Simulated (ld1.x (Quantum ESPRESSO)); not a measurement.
# An RRKJ potential for copper, from input to tests

Task: generate the file, and judge it by its errors in other configurations, its logarithmic derivatives, its ghosts and its cutoff.

The numbers are computed with ld1.x (Quantum ESPRESSO) 7.5 (LDA (PW92), scalar-relativistic, spin-unpolarised reference atom).

**1. Settings**

Typed settings, in words:

| Item | Value |
| --- | --- |
| element | copper (Cu, Z = 29) |
| type | norm-conserving RRKJ (Kleinman–Bylander form) |
| frozen core | [Ar] |
| valence charge | 11 |
| reference configuration | 3d10 4s1 4p0 |
| partial waves | 4s (bound): rc 2.15 bohr; 4p (bound, empty): rc 2.35 bohr; 3d (bound): rc 0.90 bohr |
| local potential | all-electron potential smoothed inside 1.30 bohr (lloc = -1) |
| core correction | Bessel-smoothed model core inside 0.50 bohr |

The outer shells as boxes (Hund's rule for the drawing; the calculation is spin-unpolarised):

```
[Ar] core
3d [↑↓][↑↓][↑↓][↑↓][↑↓]
4s [↑ ]
4p [  ][  ][  ]
```

An earlier all-electron run gives the scale for the radii.

All-electron outer shells of the reference configuration (LDA (PW92), scalar-relativistic, ld1.x):

| shell | level (eV) | outermost node (bohr) | outermost maximum (bohr) |
| --- | --- | --- | --- |
| 3s | -114.15 | 0.29 | 0.61 |
| 3p | -72.03 | 0.26 | 0.62 |
| 3d | -5.32 | – | 0.60 |
| 4s | -4.86 | 0.89 | 2.24 |
| 4p | -0.78 | 0.98 | 3.52 |

**2. Generating the potential**

The input, Cu.in:

```
 &input
   title='Cu', zed=29., rel=1, dft='PW', iswitch=3,
   config='[Ar] 3d10 4s1 4p0',
   nld=3, rlderiv=2.55, eminld=-2.0, emaxld=5.0, deld=0.02
 /
 &inputp
   pseudotype=2, tm=.false., rho0=0.02, lloc=-1, rcloc=1.30,
   nlcc=.true., new_core_ps=.true., rcore=0.50,
   file_pseudopw='Cu.UPF', file_wfcaegen='ae.wfc', file_wfcncgen='nc.wfc', file_beta='beta', file_chi='chi'
 /
3
4S  1  0   1.00   0.00  2.15  2.15  0.0
4P  2  1   0.00   0.00  2.35  2.35  0.0
3D  3  2  10.00   0.00  0.90  0.90  0.0
 &test
   configts(1)='3d10 4s1 4p0'
 /
```

Command:

```
$ ld1.x < Cu.in > Cu.out
```

The output, Cu.out (without the banner and most projector matrices):

```text
     Program LD1 v.7.5
     --------------------------- All-electron run ----------------------------

     Cu
     scalar relativistic calculation

     atomic number is 29.00
     dft =PW   lsd =0 sic =0 latt =0  beta=0.20 tr2=1.0E-14
     Exchange-correlation= PW
                           (   1   4   0   0   0   0   0)
     mesh =1199 r(mesh) = 100.25372 a.u. xmin = -7.00 dx = 0.01250
     1 Ry =  13.60569312 eV, c = 137.03599908

     n l     nl                  e(Ry)          e(Ha)          e(eV)
     1 0     1S 1( 2.00)      -649.2397      -324.6199     -8833.3565
     2 0     2S 1( 2.00)       -77.9374       -38.9687     -1060.3921
     2 1     2P 1( 6.00)       -67.3560       -33.6780      -916.4252
     3 0     3S 1( 2.00)        -8.3899        -4.1949      -114.1499
     3 1     3P 1( 6.00)        -5.2942        -2.6471       -72.0317
     3 2     3D 1(10.00)        -0.3913        -0.1957        -5.3240
     4 0     4S 1( 1.00)        -0.3571        -0.1785        -4.8581
     4 1     4P 1( 0.00)        -0.0574        -0.0287        -0.7816

     final scf error:  2.2E-16 reached in  23 iterations

     Etot =   -3304.526658 Ry,   -1652.263329 Ha,  -44960.375630 eV

     Ekin =    3352.277485 Ry,    1676.138742 Ha,   45610.058723 eV
     Encl =   -7962.292048 Ry,   -3981.146024 Ha, -108332.502157 eV
     Eh   =    1435.291357 Ry,     717.645679 Ha,   19528.133752 eV
     Exc  =    -129.803453 Ry,     -64.901727 Ha,   -1766.065949 eV

     normalization and overlap integrals

     s(1S/1S) =  1.000000  <r> =   0.0522  <r2> =    0.0037  r(max) =   0.0341
     s(2S/2S) =  1.000000  <r> =   0.2357  <r2> =    0.0655  r(max) =   0.1960
     s(2P/2P) =  1.000000  <r> =   0.2066  <r2> =    0.0524  r(max) =   0.1585
     s(3S/3S) =  1.000000  <r> =   0.7133  <r2> =    0.5890  r(max) =   0.6112
     s(3P/3P) =  1.000000  <r> =   0.7502  <r2> =    0.6671  r(max) =   0.6189
     s(3D/3D) =  1.000000  <r> =   1.0469  <r2> =    1.5705  r(max) =   0.5961
     s(4S/4S) =  1.000000  <r> =   2.8944  <r2> =    9.8876  r(max) =   2.2428
     s(4P/4P) =  1.000000  <r> =   4.8673  <r2> =   29.4081  r(max) =   3.5173

     ------------------------ End of All-electron run ------------------------

     --------------------- Generating NC pseudopotential ---------------------

      Generating local potential from pseudized AE potential:
      Matching radius rcloc =   1.3000

      Local pseudo, rcloc= 1.294 Estimated cut-off energy=    14.90 Ry

      Computing core charge for nlcc:

       r > 0.50 : true rho core
      Core charge pseudized with two Bessel functions
      Integrated core pseudo-charge :   9.29

      Wfc   4S  rcut= 2.133  Estimated cut-off energy=        9.61 Ry
      Using 4 Bessel functions for this wfc, rho(0) = 0.020
      This function has    0 nodes for 0 < r <    2.133

      Wfc   4P  rcut= 2.358  Estimated cut-off energy=       30.67 Ry
      This function has    0 nodes for 0 < r <    2.358

      Wfc   3D  rcut= 0.889  Estimated cut-off energy=      293.35 Ry
      This function has    0 nodes for 0 < r <    0.889

     ------------------- End of pseudopotential generation -------------------

     [... the all-electron block is printed once more ...]


     Computing logarithmic derivative in   2.55736
     Computing logarithmic derivative in   2.55736
     Computing the partial wave expansion
     R is outside the sphere for l=    0 j= 0.00
     R is outside the sphere for l=    1 j= 0.00
     R is outside the sphere for l=    2 j= 0.00

     ---------------------- Testing the pseudopotential ----------------------

     Cu
     scalar relativistic calculation

     atomic number is 29.00   valence charge is 11.00
     dft =PW   lsd =0 sic =0 latt =0  beta=0.20 tr2=1.0E-14
     mesh =1199 r(mesh) = 100.25372 xmin = -7.00 dx = 0.01250

     n l     nl             e AE (Ry)        e PS (Ry)    De AE-PS (Ry)
     3 2     3D   1(10.00)       -0.39130       -0.39131        0.00000
     1 0     4S   1( 1.00)       -0.35707       -0.35707        0.00000
     2 1     4P   1( 0.00)       -0.05745       -0.05745       -0.00000

     eps = 2.3E-15  iter =  6

     Etot =   -3304.526658 Ry,   -1652.263329 Ha,  -44960.375630 eV
     Etotps =  -120.264524 Ry,     -60.132262 Ha,   -1636.282210 eV

     Ekin =     163.882532 Ry,      81.941266 Ha,    2229.735438 eV
     Encl =    -257.589306 Ry,    -128.794653 Ha,   -3504.681043 eV
     Ehrt =      99.590057 Ry,      49.795028 Ha,    1354.991748 eV
     Ecxc =     -41.887608 Ry,     -20.943804 Ha,    -569.909941 eV
     (Ecc =     -18.811044 Ry,      -9.405522 Ha,    -255.937291 eV)
     Epseu=     -84.260199 Ry,     -42.130100 Ha,   -1146.418413 eV

     ---------------------- End of pseudopotential test ----------------------
```

Run time: 1.5 s. Hardware: 1 thread of Neoverse-V1, shared host. (Generation and the later configuration tests together.)

All-electron and pseudo partial waves u(r) = r·R(r), from the program's wave files:

```csv
r (bohr),3d AE,3d PS
0.118,0.1469,0.0492
0.235,0.4904,0.3064
0.353,0.7743,0.6996
0.470,0.9248,0.9770
0.588,0.9700,1.0359
0.705,0.9504,0.9727
0.822,0.8983,0.8994
0.940,0.8320,0.8320
1.058,0.7625,0.7625
1.175,0.6955,0.6955
1.292,0.6328,0.6328
1.410,0.5748,0.5748
1.528,0.5221,0.5221
1.645,0.4750,0.4750
1.763,0.4322,0.4322
1.880,0.3940,0.3940
1.998,0.3593,0.3593
2.115,0.3283,0.3283
2.232,0.3003,0.3003
2.350,0.2748,0.2748
2.468,0.2517,0.2517
2.585,0.2309,0.2309
2.702,0.2121,0.2121
2.820,0.1947,0.1947
2.938,0.1790,0.1790
3.055,0.1647,0.1647
```

(Part 1 of 2 ends here.)
